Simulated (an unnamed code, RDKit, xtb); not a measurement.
**GaAlSiH3O: from the formula to a structure**

Only the formula GaAlSiH3O is given (odd number of electrons). Aim: find the structure of lowest free energy at 298.15 K, then its properties.

The funnel: GFN2-xTB relaxations, single points with a density functional, relaxations at PBE0-D3(BJ)/def2-SVP, harmonic vibrations, and a last energy at a higher level. All values are calculated.

5 further runs of the same task are left out: 5 set aside as unsound or not needed.

## (1) Drawing up candidates

All bonding patterns within simple valence rules are listed by program: one Lewis structure each, at most two rings and one unusual centre or charged pair. O–O, O–halogen and N–halogen bonds and N–N–N chains are not drawn. That gives 41 candidates.

c028 [SiH3][Ga]1[O][Al]1; c106 [SiH3][Al]1[O][Ga]1; c158 [GaH][Si@@H]1[O][AlH]1; c164 [AlH2][Ga]1[O][SiH]1; c205 [AlH][Ga]1[O][SiH2]1; c230 [O]1[AlH][GaH][SiH]1; c237 [O]1[AlH][SiH][GaH]1; c250 [O]1[SiH2][AlH][Ga]1; c277 [O][Si@@H]1[AlH][GaH]1; c281 O[Si@@H]1[AlH][Ga]1; c300 [O]1[AlH][Ga][SiH2]1; c305 [OH][Ga]1[Al][SiH2]1; c319 O=[Si]([AlH2])[GaH]; c336 [AlH2][Si]1[O][GaH]1; c366 [O]1[AlH][SiH2][Ga]1; c377 [GaH2][Si]1[O][AlH]1; c397 [SiH2][Ga]1[O][AlH]1; c409 O=[SiH][Ga][AlH2]; c492 [O][Ga]1[AlH][SiH2]1; c496 O=[Si][AlH][GaH2]; c567 [SiH2][Al]1[O][GaH]1; c587 O=[SiH][AlH][GaH]; c608 [GaH2][Al]1[O][SiH]1; c666 O=[Si]([AlH])[GaH2]; c671 O=[SiH][Al][GaH2]; c677 O=[SiH][GaH][AlH]; c679 [OH][Ga]1[AlH][SiH]1; c683 [O]1[Al][SiH2][GaH]1; c687 O[Si]1[AlH][GaH]1; c692 [O]1[SiH2][Al][GaH]1; c768 [O][Al]1[SiH2][GaH]1; c834 [AlH2][Si@@H]1[O][Ga]1; c845 [OH][Al]1[SiH2][Ga]1; c862 [O]1[Al][GaH][SiH2]1; c866 O=[Si][GaH][AlH2]; c867 [AlH][Si@@H]1[O][GaH]1; c868 [OH][Al]1[SiH][GaH]1; c951 [O]1[SiH][AlH][GaH]1; c973 O[Si@@H]1[Al][GaH]1; c982 [GaH][Al]1[O][SiH2]1; and 1 more.

Candidates are built by distance geometry, with a force field where one applies, in up to four conformers (letters a to d). 10 starts with atoms placed at random are added, to find patterns that the rules miss.

## (2) Search with GFN2-xTB

All 126 starts are relaxed the same way. One of them, c683b (enumerated, embedded by distance geometry), in full:

start.xyz

```xyz
7
c683b
Al    -2.962625    -0.161406     2.237377
Ga    -0.967992     0.175761     0.606625
O     -2.580245    -1.140868     0.781130
Si    -1.288956     0.908392     2.934230
H     -1.107519     2.134461     2.864981
H     -0.303189    -0.233971     3.616830
H     -0.101405    -0.186309    -0.110610
```

Started as:

```sh
xtb start.xyz --gfn 2 --opt --uhf 1
```

The log of the run, shortened:

```text
* xtb version 6.7.1
[...]
          :  # basis functions                  37          :
[...]
          :  # electrons                        19          :
[...]
          :  Hamiltonian                  GFN2-xTB          :
[...]
          :  net charge                          0          :
          :  unpaired electrons                  1          :
[...]
   *** convergence criteria satisfied after 16 iterations ***
[...]
   *** GEOMETRY OPTIMIZATION CONVERGED AFTER 23 ITERATIONS ***
[...]
   *** convergence criteria satisfied after 3 iterations ***
[...]
         ::                     SUMMARY                     ::
         :::::::::::::::::::::::::::::::::::::::::::::::::::::
         :: total energy              -9.594948428566 Eh    ::
         :: gradient norm              0.000720641999 Eh/a0 ::
         :: HOMO-LUMO gap              2.323615643772 eV    ::
         ::.................................................::
         :: SCC energy                -9.633551301137 Eh    ::
         :: -> isotropic ES            0.066325503996 Eh    ::
         :: -> anisotropic ES         -0.004613917977 Eh    ::
         :: -> anisotropic XC         -0.003819118302 Eh    ::
         :: -> dispersion             -0.004935019246 Eh    ::
         :: repulsion energy           0.038602872571 Eh    ::
         :: add. restraining           0.000000000000 Eh    ::
         :: total charge               0.000000000000 e     ::
         :::::::::::::::::::::::::::::::::::::::::::::::::::::
[...]
        10        1.0000           -0.3203328              -8.7167 (HOMO)
        11                         -0.2349415              -6.3931 (LUMO)
[...]
     #   Z          covCN         q      C6AA      α(0)
     1  13 Al       2.085     0.331   158.454    29.719
     2  31 Ga       3.078     0.070   216.975    33.033
     3   8 O        1.479    -0.519    23.467     6.531
     4  14 Si       3.519     0.375   103.110    19.610
     5   1 H        0.907    -0.060     4.354     3.264
     6   1 H        0.904    -0.098     5.512     3.673
     7   1 H        0.863    -0.099     5.564     3.695
[...]
     #   Z sym  total        # sym  WBO       # sym  WBO       # sym  WBO
 ---------------------------------------------------------------------------
     1  13 Al   2.575 --     3 O    1.463     4 Si   0.716     2 Ga   0.227
     2  31 Ga   2.769 --     3 O    0.853     4 Si   0.808     7 H    0.740
                             1 Al   0.227
     3   8 O    2.374 --     1 Al   1.463     2 Ga   0.853
     4  14 Si   3.377 --     5 H    0.829     6 H    0.818     2 Ga   0.808
                             1 Al   0.716     7 H    0.170
     5   1 H    0.995 --     4 Si   0.829
     6   1 H    0.990 --     4 Si   0.818
     7   1 H    0.988 --     2 Ga   0.740     4 Si   0.170
 ---------------------------------------------------------------------------
[...]
molecular dipole:
                 x           y           z       tot (Debye)
 q only:       -0.555       1.048       1.803
   full:       -0.451       0.647       1.258       3.775
molecular quadrupole (traceless):
[...]
          | TOTAL ENERGY               -9.594948428566 Eh   |
          | GRADIENT NORM               0.000720641999 Eh/α |
          | HOMO-LUMO GAP               2.323615643772 eV   |
           -------------------------------------------------
[...]
```

## (3) The minima found

126 of the 126 relaxations converged; 69 ended on a minimum already found. 57 distinct structures remain, the lowest 22 here:

| label | start | SMILES after | spin | energy (kcal/mol) | note |
| --- | --- | --- | --- | --- | --- |
| c409a | drawn and random | [Ga][O]1[AlH3][Si]1 ‡ | doublet | 0.0 | bonds changed |
| c959 | random and drawn | [O]1[AlH3][Ga][Si]1 ‡ | doublet | 1.9 |  |
| c677d | drawn | [Ga][O]1[AlH3][Si]1 ‡ | doublet | 2.6 | bonds changed |
| c319c | drawn | [AlH3][Si][O][Ga] ‡ | doublet | 7.3 | bonds changed |
| c866d | drawn | [AlH3][Si][O][Ga] ‡ | doublet | 7.4 | bonds changed |
| c867b | drawn | [Ga][O]1[AlH2][SiH]1 ‡ | doublet | 8.6 | bonds changed |
| c768b | drawn | [SiH2][AlH][O][Ga] | doublet | 13.3 | bonds changed |
| c867a | drawn | [SiH2][AlH][O][Ga] | doublet | 15.0 | bonds changed |
| c250b | drawn | [SiH2][AlH][O][Ga] | doublet | 15.1 | bonds changed |
| c319a | drawn | [AlH2][SiH][O][Ga] | doublet | 24.5 | bonds changed |
| c834b | drawn | [AlH2][SiH][O][Ga] | doublet | 24.5 | bonds changed |
| c106a | drawn | [SiH3][Al][O][Ga] | doublet | 26.7 | bonds changed |
| c496d | drawn | [O][Si][AlH3][Ga] ‡ | doublet | 33.3 | bonds changed |
| c666a | drawn | [O][Si][AlH3][Ga] ‡ | doublet | 33.4 | bonds changed |
| c397b | drawn | [O]1[AlH][SiH2][Ga]1 ‡ | doublet | 36.7 | bonds changed |
| c205b | drawn | [O]1[AlH][SiH2][Ga]1 ‡ | doublet | 36.7 | bonds changed |
| c687c | drawn and random | [OH]1[AlH2][Si][Ga]1 ‡ | doublet | 43.8 | bonds changed |
| c237b | drawn | [O]1[AlH][SiH][GaH]1 | doublet | 48.1 |  |
| c028b | drawn | [Al][O][Ga][SiH3] ‡ | doublet | 48.3 | bonds changed |
| c028a | drawn | [Al][O][Ga][SiH3] ‡ | doublet | 48.3 | bonds changed |
| c496b | drawn | [O]1[Si][AlH2][GaH]1 ‡ | doublet | 48.7 | bonds changed |
| c608c | drawn | [Ga][AlH2]1[O][SiH]1 ‡ | doublet | 53.6 | bonds changed |

‡ marks the bonded skeleton alone, with all bonds drawn single: no Lewis structure was assigned that passes a check against the bond lengths.

GFN2-xTB has no spin polarisation, so it can't rank spin states and is rough for open shells.

## (4) Second filter: single points

A choice of the minima (the low ones first, few conformers of a pattern, up to a cap) and the lowest that fell apart get a single point at r2SCAN-D4/def2-SVP on the tight-binding geometry, and one at HF/STO-3G for comparison. Within 30 kcal/mol but not screened, among others: c250b. The first, c409a:

input.yaml

```yaml
crystal:
  periodic: [false, false, false]
  atoms:
    - {symbol: Al, position_ang: [-0.719766, 0.739343, 2.136797]}
    - {symbol: Ga, position_ang: [-1.614868, -2.015270, 0.908936]}
    - {symbol: O, position_ang: [-2.132016, -0.218966, 1.260027]}
    - {symbol: Si, position_ang: [-3.161201, 1.065756, 1.398306]}
    - {symbol: H, position_ang: [-1.137829, 0.678174, 3.659486]}
    - {symbol: H, position_ang: [-0.592642, 2.100153, 1.324418]}
    - {symbol: H, position_ang: [0.460399, -0.326852, 1.770482]}
basis:
  gaussian:
    orbitals: def2-SVP
hamiltonian:
  xc: {name: r2SCAN}
  dispersion: d4
scf:
  lower_state_search: "off"
output: {orbitals: {seedname: orbitals}}
magnetization:
  spin_polarized: true
  initial_magnetization: 1
```

Started as:

```sh
dft run input.yaml --threads 2 --pin off --max-ram 4350MiB --events-out events.jsonl --progress --plain --runs-dir runs
```

The log of the run, shortened:

```text
Warning: RAYON_NUM_THREADS=2 ignored (pool sized by the plan → 2); use --threads N
Functional definition: r2SCAN
  name "r2SCAN"
[...]
1061 factors; their error is unknown
[...]
mean field -68932.43328357 eV, -2533.2201990898 hartree, gradient 5.3e-6 eV, S^2 0.757546; 0 other end points of the search recorded, 0 dependent functions left out
reference -68932.43329873 eV, -2533.2201996469 hartree; 35, 34 occupied and 62, 63 virtual orbitals, 1061 factors
Total energy: -68932.48472434 eV, -2533.2220895032 hartree
Checks for a lower state left out: stability, starts, cluster_reference, orbital_swaps, neighbouring_geometries, increment
```

Run time: 2.5 s. Hardware: 2 threads of Intel Xeon 6975P-C (Granite Rapids), shared host.

Relative energies in kcal/mol, each column from its lowest structure that stays in one piece:

| label | SMILES | spin | GFN2-xTB | HF/STO-3G | r2SCAN-D4/def2-SVP |
| --- | --- | --- | --- | --- | --- |
| c106a | [SiH3][Al][O][Ga] | doublet | 26.7 | 3.3 | 0.0 |
| c867a | [SiH2][AlH][O][Ga] | doublet | 15.0 | 0.4 | 3.7 |
| c768b | [SiH2][AlH][O][Ga] | doublet | 13.3 | 0.0 | 4.0 |
| c867b | [Ga][O]1[AlH2][SiH]1 ‡ | doublet | 8.6 | 27.2 | 25.3 |
| c959 | [O]1[AlH3][Ga][Si]1 ‡ | doublet | 1.9 | 32.0 | 27.2 |
| c319a | [AlH2][SiH][O][Ga] | doublet | 24.5 | 24.2 | 27.8 |
| c834b | [AlH2][SiH][O][Ga] | doublet | 24.5 | 24.9 | 28.1 |
| c677d | [Ga][O]1[AlH3][Si]1 ‡ | doublet | 2.6 | 24.8 | 34.7 |
| c409a | [Ga][O]1[AlH3][Si]1 ‡ | doublet | 0.0 | 34.8 | 34.7 |
| c866d | [AlH3][Si][O][Ga] ‡ | doublet | 7.4 | 45.0 | 36.9 |
| c319c | [AlH3][Si][O][Ga] ‡ | doublet | 7.3 | 45.4 | 37.0 |
| c305c | [H].[OH][Al][SiH][Ga] | doublet | 72.7 | 105.8 | 51.0 |

‡ marks the bonded skeleton alone, with all bonds drawn single: no Lewis structure was assigned that passes a check against the bond lengths.

Measured from c106a, GFN2-xTB misplaces c409a by 61 kcal/mol against r2SCAN-D4/def2-SVP, so minima dropped on its energies alone could hide the lowest isomer.

## (5) Patterns that tight binding lost

Some ordinary bonding patterns rearranged or fell apart under GFN2-xTB. Their starts are relaxed at r2SCAN-D4/def2-SVP instead (label ending in r). The first, c158ar:

input.yaml

```yaml
crystal:
  periodic: [false, false, false]
  atoms:
    - {symbol: Al, position_ang: [-0.136658, 0.246129, 0.492686]}
    - {symbol: Ga, position_ang: [-2.760340, 1.178778, 3.361616]}
    - {symbol: O, position_ang: [0.462204, -0.010195, 2.183836]}
    - {symbol: Si, position_ang: [-1.117401, -0.451215, 2.529288]}
    - {symbol: H, position_ang: [-3.373495, 2.288718, 2.319381]}
    - {symbol: H, position_ang: [-1.573245, -1.858022, 2.553903]}
    - {symbol: H, position_ang: [-0.315403, 0.551356, -1.040432]}
basis:
  gaussian: {orbitals: def2-SVP}
magnetization: {spin_polarized: true, initial_magnetization: 1}
hamiltonian: {xc: {name: r2SCAN}, dispersion: d4}
relax: {f_tol: 0.01}
output: {orbitals: {seedname: orbitals}}
```

Started as:

```sh
dft run input.yaml --threads 2 --pin off --max-ram 4350MiB --events-out events.jsonl --progress --plain --runs-dir runs
```

The log of the run, shortened:

```text
Warning: RAYON_NUM_THREADS=2 ignored (pool sized by the plan → 2); use --threads N
[...]
Functional definition: r2SCAN
  name "r2SCAN"
[...]
1061 factors; their error is unknown
[...]
mean field -68931.21716634 eV, -2533.1755076059 hartree, gradient 1.9e-5 eV, S^2 0.770731; 8 other end points of the search recorded, 0 dependent functions left out
[...]
reference -68931.21718321 eV, -2533.1755082260 hartree; 35, 34 occupied and 62, 63 virtual orbitals, 1061 factors
relax step   1: F+E_penalty+E_count = -68931.25650081 eV  Δ(F+E_penalty+E_count) = +0.000e0 eV  max|allowed force component| = 2.063e0 eV/Å  Δτ_max = 0.0000 Å  (167 SCF iters, accepted)
[...]
relax step   7: F+E_penalty+E_count = -68932.34807816 eV  Δ(F+E_penalty+E_count) = -2.050e-2 eV  max|allowed force component| = 1.148e-1 eV/Å  Δτ_max = 0.0896 Å  (43 SCF iters, accepted)
[...]
mean field -68933.51553460 eV, -2533.2599710816 hartree, gradient 1.7e-5 eV, S^2 0.756995; 1 other end points of the search recorded, 0 dependent functions left out
[...]
reference -68933.51554991 eV, -2533.2599716443 hartree; 35, 34 occupied and 62, 63 virtual orbitals, 1061 factors
Total energy: -68933.55586273 eV, -2533.2614531128 hartree
Atom 0 at    -0.657649     0.685526     0.464470 Å, force     0.003292     0.002157     0.002728 eV/Å
Atom 1 at    -2.332754     1.360355     2.158334 Å, force    -0.000078    -0.003510     0.000950 eV/Å
Atom 2 at    -0.248045    -0.757087     1.422019 Å, force    -0.002415    -0.002795     0.000084 eV/Å
Atom 3 at    -1.259355    -0.643483     2.756120 Å, force     0.000939     0.005687    -0.001584 eV/Å
Atom 4 at    -3.437148     2.200834     2.849422 Å, force     0.000124    -0.000654    -0.000781 eV/Å
Atom 5 at    -0.995014    -1.825187     3.649390 Å, force    -0.000120     0.000172    -0.001356 eV/Å
Atom 6 at     0.115628     0.924591    -0.899476 Å, force    -0.001741    -0.001056    -0.000040 eV/Å
Dipole moment:    -0.034124     0.052046    -0.008899 e Å
```

Run time: 1.7 min. Hardware: 2 threads of Intel Xeon 6975P-C (Granite Rapids), shared host.

Energies at r2SCAN-D4/def2-SVP after that relaxation, from the lowest structure of the screen (which was not relaxed at this level):

| label | SMILES | spin | energy (kcal/mol) |
| --- | --- | --- | --- |
| c158ar | [O]1[AlH][GaH][SiH]1 ‡ | doublet | 10.0 |
| c164ar | [AlH2][Ga]1[O][SiH]1 | doublet | 49.4 |
| c205ar | [AlH][Ga]1[O][SiH2]1 | doublet | 43.9 |

‡ marks the bonded skeleton alone, with all bonds drawn single: no Lewis structure was assigned that passes a check against the bond lengths.

## (6) Third filter: density-functional geometries

4 candidates are relaxed at PBE0-D3(BJ)/def2-SVP (chosen among the lowest in one piece). The first, c106a:

input.yaml

```yaml
crystal:
  periodic: [false, false, false]
  atoms:
    - {symbol: Al, position_ang: [-0.341577, 0.355025, 2.772592]}
    - {symbol: Ga, position_ang: [-0.796933, -2.802208, 4.231866]}
    - {symbol: O, position_ang: [-0.537436, -1.153641, 3.493145]}
    - {symbol: Si, position_ang: [-1.618616, 1.111795, 0.796929]}
    - {symbol: H, position_ang: [-2.517902, 2.190076, 1.275647]}
    - {symbol: H, position_ang: [-2.434423, 0.417850, -0.222234]}
    - {symbol: H, position_ang: [-0.607731, 1.841399, -0.009067]}
basis:
  gaussian:
    orbitals: def2-SVP
magnetization:
  spin_polarized: true
  initial_magnetization: 1
hamiltonian:
  xc: pbe0
  dispersion: d3bj
relax:
  f_tol: 0.003
```

Started as:

```sh
dft run input.yaml --threads 2 --pin off --max-ram 4350MiB --events-out events.jsonl --progress --plain --runs-dir runs
```

The log of the run, shortened:

```text
Warning: RAYON_NUM_THREADS=2 ignored (pool sized by the plan → 2); use --threads N
[...]
Functional definition: PBE0
  name "PBE0"
[...]
984 factors; integrals over basis functions are off by at most 2.8e-4 eV
[...]
mean field -68921.04462974 eV, -2532.8016737808 hartree, gradient 3.1e-5 eV, S^2 0.754680; 0 other end points of the search recorded, 0 dependent functions left out
[...]
reference -68921.04466080 eV, -2532.8016749225 hartree; 35, 34 occupied and 62, 63 virtual orbitals, 984 factors
relax step   1: F+E_penalty+E_count = -68921.20171661 eV  Δ(F+E_penalty+E_count) = +0.000e0 eV  max|allowed force component| = 8.211e-1 eV/Å  Δτ_max = 0.0000 Å  (31 SCF iters, accepted)
[...]
relax step   7: F+E_penalty+E_count = -68921.31648706 eV  Δ(F+E_penalty+E_count) = -1.533e-4 eV  max|allowed force component| = 1.665e-2 eV/Å  Δτ_max = 0.0098 Å  (30 SCF iters, accepted)
[...]
mean field -68921.15765058 eV, -2532.8058272202 hartree, gradient 1.7e-5 eV, S^2 0.753806; 1 other end points of the search recorded, 0 dependent functions left out
[...]
reference -68921.15768177 eV, -2532.8058283664 hartree; 35, 34 occupied and 62, 63 virtual orbitals, 984 factors
Total energy: -68921.31652342 eV, -2532.8116656894 hartree
Atom 0 at    -0.292416     0.420990     2.822799 Å, force     0.001156     0.000424    -0.001616 eV/Å
Atom 1 at    -0.893872    -2.808842     4.080366 Å, force     0.000523    -0.002761     0.000286 eV/Å
Atom 2 at    -0.590960    -1.152958     3.419898 Å, force    -0.001715     0.002069     0.001163 eV/Å
Atom 3 at    -1.568321     1.216846     0.820878 Å, force     0.002359    -0.000422     0.002773 eV/Å
Atom 4 at    -2.565420     2.249412     1.259293 Å, force    -0.000436    -0.000507    -0.001652 eV/Å
Atom 5 at    -2.310081     0.146222     0.075400 Å, force    -0.000929     0.000827    -0.000573 eV/Å
Atom 6 at    -0.633548     1.888625    -0.139756 Å, force    -0.000958     0.000371    -0.000381 eV/Å
Dipole moment:     0.062240    -0.179815     0.176241 e Å
```

Run time: 24 s. Hardware: 2 threads of Intel Xeon 6975P-C (Granite Rapids), shared host.

Energy change by step (eV): 0.0000, -0.0654, -0.0959, -0.1063, -0.1135, -0.1146, -0.1148, -0.1148.

After the run. Bond lengths: Al1–O3 1.710 Å, Ga2–O3 1.808 Å, Al1–Si4 2.504 Å, Si4–H5 1.501 Å, Si4–H6 1.501 Å, Si4–H7 1.499 Å. Angles: Al1–O3–Ga2 179.0°, O3–Al1–Si4 118.9°, Al1–Si4–H5 108.9°, Al1–Si4–H6 115.0°, Al1–Si4–H7 109.7°, H5–Si4–H6 107.9°, H5–Si4–H7 107.0°, H6–Si4–H7 108.0°.

## (7) The relaxed candidates

| label | spin | r2SCAN-D4/def2-SVP (kcal/mol) | PBE0-D3(BJ)/def2-SVP, relaxed (kcal/mol) | time | note |
| --- | --- | --- | --- | --- | --- |
| c106a | doublet | 0.0 | 0.0 | 24 s |  |
| c867a | doublet | 3.7 | 2.4 | 41 s |  |
| c768b | doublet | 4.0 | 2.4 | 47 s | same minimum as c867a |
| c158ar | doublet | 10.0 | 14.9 | 17 s |  |

c106a: Bond lengths: Al1–O3 1.710 Å, Ga2–O3 1.808 Å, Al1–Si4 2.504 Å, Si4–H5 1.501 Å, Si4–H6 1.501 Å, Si4–H7 1.499 Å. Angles: Al1–O3–Ga2 179.0°, O3–Al1–Si4 118.9°, Al1–Si4–H5 108.9°, Al1–Si4–H6 115.0°, Al1–Si4–H7 109.7°, H5–Si4–H6 107.9°, H5–Si4–H7 107.0°, H6–Si4–H7 108.0°.

c867a: Bond lengths: Al1–O3 1.704 Å, Ga2–O3 1.805 Å, Al1–Si4 2.382 Å, Al1–H5 1.586 Å, Si4–H6 1.494 Å, Si4–H7 1.494 Å. Angles: Al1–O3–Ga2 178.4°, O3–Al1–Si4 118.5°, O3–Al1–H5 120.9°, Si4–Al1–H5 120.6°, Al1–Si4–H6 125.1°, Al1–Si4–H7 124.3°, H6–Si4–H7 110.5°.

c768b: Bond lengths: Al1–O3 1.704 Å, Ga2–O3 1.805 Å, Al1–Si4 2.382 Å, Si4–H5 1.494 Å, Si4–H6 1.494 Å, Al1–H7 1.586 Å. Angles: Al1–O3–Ga2 178.7°, O3–Al1–Si4 118.5°, O3–Al1–H7 120.9°, Si4–Al1–H7 120.6°, Al1–Si4–H5 125.2°, Al1–Si4–H6 124.3°, H5–Si4–H6 110.6°.

c158ar: Bond lengths: Al1–Ga2 2.485 Å, Al1–O3 1.776 Å, Ga2–Si4 2.351 Å, O3–Si4 1.674 Å, Ga2–H5 1.556 Å, Si4–H6 1.502 Å, Al1–H7 1.586 Å. Angles: Al1–Ga2–Si4 68.4°, Ga2–Al1–O3 90.1°, Al1–O3–Si4 104.0°, Ga2–Si4–O3 97.4°, Al1–Ga2–H5 158.6°, Si4–Ga2–H5 133.0°, Ga2–Al1–H7 151.3°, O3–Al1–H7 118.6°, Ga2–Si4–H6 153.9°, O3–Si4–H6 108.7°.

[end of part 1 of 2]
